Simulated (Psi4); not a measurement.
**CH5GaO2 (SMILES [CH3][Ga]([OH])[OH]) at B2PLYP/pcseg-3 (density fitting with def2-universal-jkfit, density fitting for correlation, sweep point 4)**

Aim: the vertical ionisation energy of CH5GaO2 at B2PLYP/pcseg-3 (density fitting with def2-universal-jkfit, density fitting for correlation, sweep point 4), from 2 runs. 

The calculation is run with Psi4 1.11.

## 1. The system as given

CH5GaO2 has 9 atoms, charge 0, and is taken as a singlet. As SMILES, `[CH3][Ga]([OH])[OH]`. The coordinates come from a PBE0-D4/def2-TZVP relaxation. This is one conformer, not always the lowest.

Bond lengths: C1–Ga2 1.941 Å, Ga2–O3 1.791 Å, Ga2–O4 1.791 Å, C1–H5 1.090 Å, C1–H6 1.091 Å, C1–H7 1.091 Å, O3–H8 0.959 Å, O4–H9 0.959 Å. Some angles: C1–Ga2–O3 121.3°, C1–Ga2–O4 121.2°, O3–Ga2–O4 117.5°, Ga2–C1–H5 110.5°, Ga2–C1–H6 109.9°, Ga2–C1–H7 110.2°, Ga2–O3–H8 115.4°, Ga2–O4–H9 115.3°, H5–C1–H6 108.9°, H5–C1–H7 109.4°.

## 2. A single-point energy at B2PLYP/pcseg-3 (density fitting with def2-universal-jkfit, density fitting for correlation, sweep point 4)

Input file job.inp:

```
memory 1.6 GB

molecule {
  0 1
  C      0.139500     0.740600    -1.385600
  Ga    -0.022300    -0.180400     0.314900
  O      0.237900    -1.947500     0.443200
  O     -0.435700     0.706800     1.814800
  H      0.259800     0.024500    -2.197900
  H      1.005300     1.404900    -1.368100
  H     -0.746600     1.349900    -1.568800
  H      0.141200    -2.314500     1.323600
  H     -0.490700     0.169600     2.607000
  symmetry c1
}

set {
  basis                pcseg-3
  reference            rks
  puream               true
  scf_type             df
  dft_radial_points    99
  dft_spherical_points 590
  num_frozen_docc      12
  df_basis_scf         def2-universal-jkfit
}

energy("b2plyp")
```

Command:

```
$ psi4 -i job.inp -o job.out -n 1
```

job.out:

```text
[...]
  Running in c1 symmetry.
[...]
  Nuclear repulsion =  287.743780181499119
[...]
  Multiplicity = 1
[...]
  Nalpha       = 29
  Nbeta        = 29
[...]
    Number of basis functions: 413
[...]
   @DF-RKS iter   1: -2114.12867160332326   -2.56415e+00   6.95188e-03 DIIS/ADIIS
[...]
   @DF-RKS iter  10: -2115.83582567435133   -3.51383e-08   1.33019e-07 DIIS
[...]
    Orbital Energies [Eh]
    ---------------------
    Doubly Occupied:
       1A   -375.048150     2A    -46.758285     3A    -41.332387
       4A    -41.327552     5A    -41.327246     6A    -19.708995
       7A    -19.708787     8A    -10.609287     9A     -5.852457
      10A     -4.063722    11A     -4.054405    12A     -4.053322
      13A     -1.116346    14A     -1.111058    15A     -0.975530
      16A     -0.975014    17A     -0.973595    18A     -0.969070
      19A     -0.956681    20A     -0.794653    21A     -0.570238
      22A     -0.548096    23A     -0.474476    24A     -0.471973
      25A     -0.453379    26A     -0.397262    27A     -0.381815
      28A     -0.376241    29A     -0.373381
[...]
  @DF-RKS Final Energy: -2115.83582567435133
   => Energetics <=
    Nuclear Repulsion Energy =            287.7437801814991190
    One-Electron Energy =               -3521.9455195259533866
    Two-Electron Energy =                1165.8930475425386248
    DFT Exchange-Correlation Energy =     -47.5271338724357122
    Empirical Dispersion Energy =           0.0000000000000000
    VV10 Nonlocal Energy =                  0.0000000000000000
    Total Energy =                      -2115.8358256743513266
[...]
 Multipole Moments:
 ------------------------------------------------------------------------------------
     Multipole            Electronic (a.u.)      Nuclear  (a.u.)        Total (a.u.)
 ------------------------------------------------------------------------------------
 L = 1.  Multiply by 2.5417464519 to convert [e a0] to [Debye]
 Dipole X            :         -0.2687196            0.2586837           -0.0100358
 Dipole Y            :         -1.4906609            1.4130302           -0.0776306
 Dipole Z            :          2.7020878           -2.5527135            0.1493743
 Magnitude           :                                                    0.1686414
[...]
```

Wall time 85 s (1 thread of AMD EPYC 9B14 (Zen 4), shared host); peak memory 1.9 GiB.

## 3. The doublet cation

Input file ch5gao2.dat:

```
memory 1600 MB

molecule m {
  1 2
  C      0.139500     0.740600    -1.385600
  Ga    -0.022300    -0.180400     0.314900
  O      0.237900    -1.947500     0.443200
  O     -0.435700     0.706800     1.814800
  H      0.259800     0.024500    -2.197900
  H      1.005300     1.404900    -1.368100
  H     -0.746600     1.349900    -1.568800
  H      0.141200    -2.314500     1.323600
  H     -0.490700     0.169600     2.607000
  symmetry c1
}

set {
  basis                pcseg-3
  reference            uks
  puream               true
  scf_type             df
  dft_radial_points    99
  dft_spherical_points 590
  num_frozen_docc      12
  maxiter              100
  df_basis_scf         def2-universal-jkfit
}

energy_value, wavefunction = energy('b2plyp', return_wfn=True)
print_variables()
```

Command:

```
$ psi4 ch5gao2.dat ch5gao2.out -n 1
```

ch5gao2.out:

```text
[...]
  Running in c1 symmetry.
[...]
  Nuclear repulsion =  287.743780181499119
[...]
  Multiplicity = 2
[...]
  Nalpha       = 29
  Nbeta        = 28
[...]
    Number of basis functions: 413
[...]
   @DF-UKS iter   1: -2113.81026197828896   -2.24574e+00   6.88276e-03 DIIS/ADIIS
[...]
   @DF-UKS iter  16: -2115.43559313511014    2.07010e-08   2.10937e-07 DIIS
[...]
   @S^2 Observed:                8.023676382E-01
[...]
    Orbital Energies [Eh]
    ---------------------
    Alpha Occupied:
       1A   -375.289067     2A    -46.999745     3A    -41.573410
       4A    -41.569535     5A    -41.568123     6A    -20.044704
       7A    -20.042473     8A    -10.786364     9A     -6.093295
      10A     -4.303062    11A     -4.296869    12A     -4.293139
      13A     -1.441484    14A     -1.435585    15A     -1.216853
      16A     -1.215086    17A     -1.212506    18A     -1.212422
      19A     -1.205096    20A     -0.967907    21A     -0.857665
      22A     -0.846476    23A     -0.752474    24A     -0.748354
      25A     -0.734874    26A     -0.692738    27A     -0.640129
      28A     -0.639362    29A     -0.569264
    Alpha Virtual:
[...]
  @DF-UKS Final Energy: -2115.43559313511014
   => Energetics <=
    Nuclear Repulsion Energy =            287.7437801814991190
    One-Electron Energy =               -3507.4640712375921794
    Two-Electron Energy =                1151.6404513346913063
    DFT Exchange-Correlation Energy =     -47.3557534137083138
    Empirical Dispersion Energy =           0.0000000000000000
    VV10 Nonlocal Energy =                  0.0000000000000000
    Total Energy =                      -2115.4355931351105937
  UHF NO Occupations:
  HONO-2 :   27  A 1.9994748
  HONO-1 :   28  A 1.9751860
[...]
 Multipole Moments:
 ------------------------------------------------------------------------------------
     Multipole            Electronic (a.u.)      Nuclear  (a.u.)        Total (a.u.)
 ------------------------------------------------------------------------------------
 L = 1.  Multiply by 2.5417464519 to convert [e a0] to [Debye]
 Dipole X            :         -0.3574573            0.2586837           -0.0987736
 Dipole Y            :         -2.0408176            1.4130302           -0.6277874
 Dipole Z            :          3.6956788           -2.5527135            1.1429653
 Magnitude           :                                                    1.3077625
[...]
```

Run time: 3.7 min. Hardware: 1 thread of AMD EPYC 9B14 (Zen 4), shared host; peak memory 2 GiB.

## 4. Summary of results

Level: B2PLYP/pcseg-3 (density fitting with def2-universal-jkfit, density fitting for correlation, sweep point 4), 12 core orbitals frozen.

| quantity | value |
| --- | --- |
| singlet CH5GaO2: total energy | -2116.16355 Eh |
| singlet CH5GaO2: HOMO energy (SCF part's orbitals) | -10.16 eV |
| singlet CH5GaO2: LUMO energy (SCF part's orbitals) | 0.03 eV |
| singlet CH5GaO2: HOMO–LUMO gap (SCF part's orbitals) | 10.19 eV |
| doublet cation: total energy | -2115.75718 Eh |
| doublet cation: HOMO energy (SCF part's orbitals) (highest over α and β) | -14.99 eV |
| doublet cation: LUMO energy (SCF part's orbitals) (lowest over α and β) | -11.64 eV |
| doublet cation: ⟨S²⟩ | 0.802 |
| vertical ionisation energy (to the doublet cation) | 11.058 eV |

What this shows: The vertical ionisation energy comes to 11.06 eV (1067 kJ/mol). The negative HOMO energy of the first species, 10.16 eV, lies 0.90 eV below that difference.
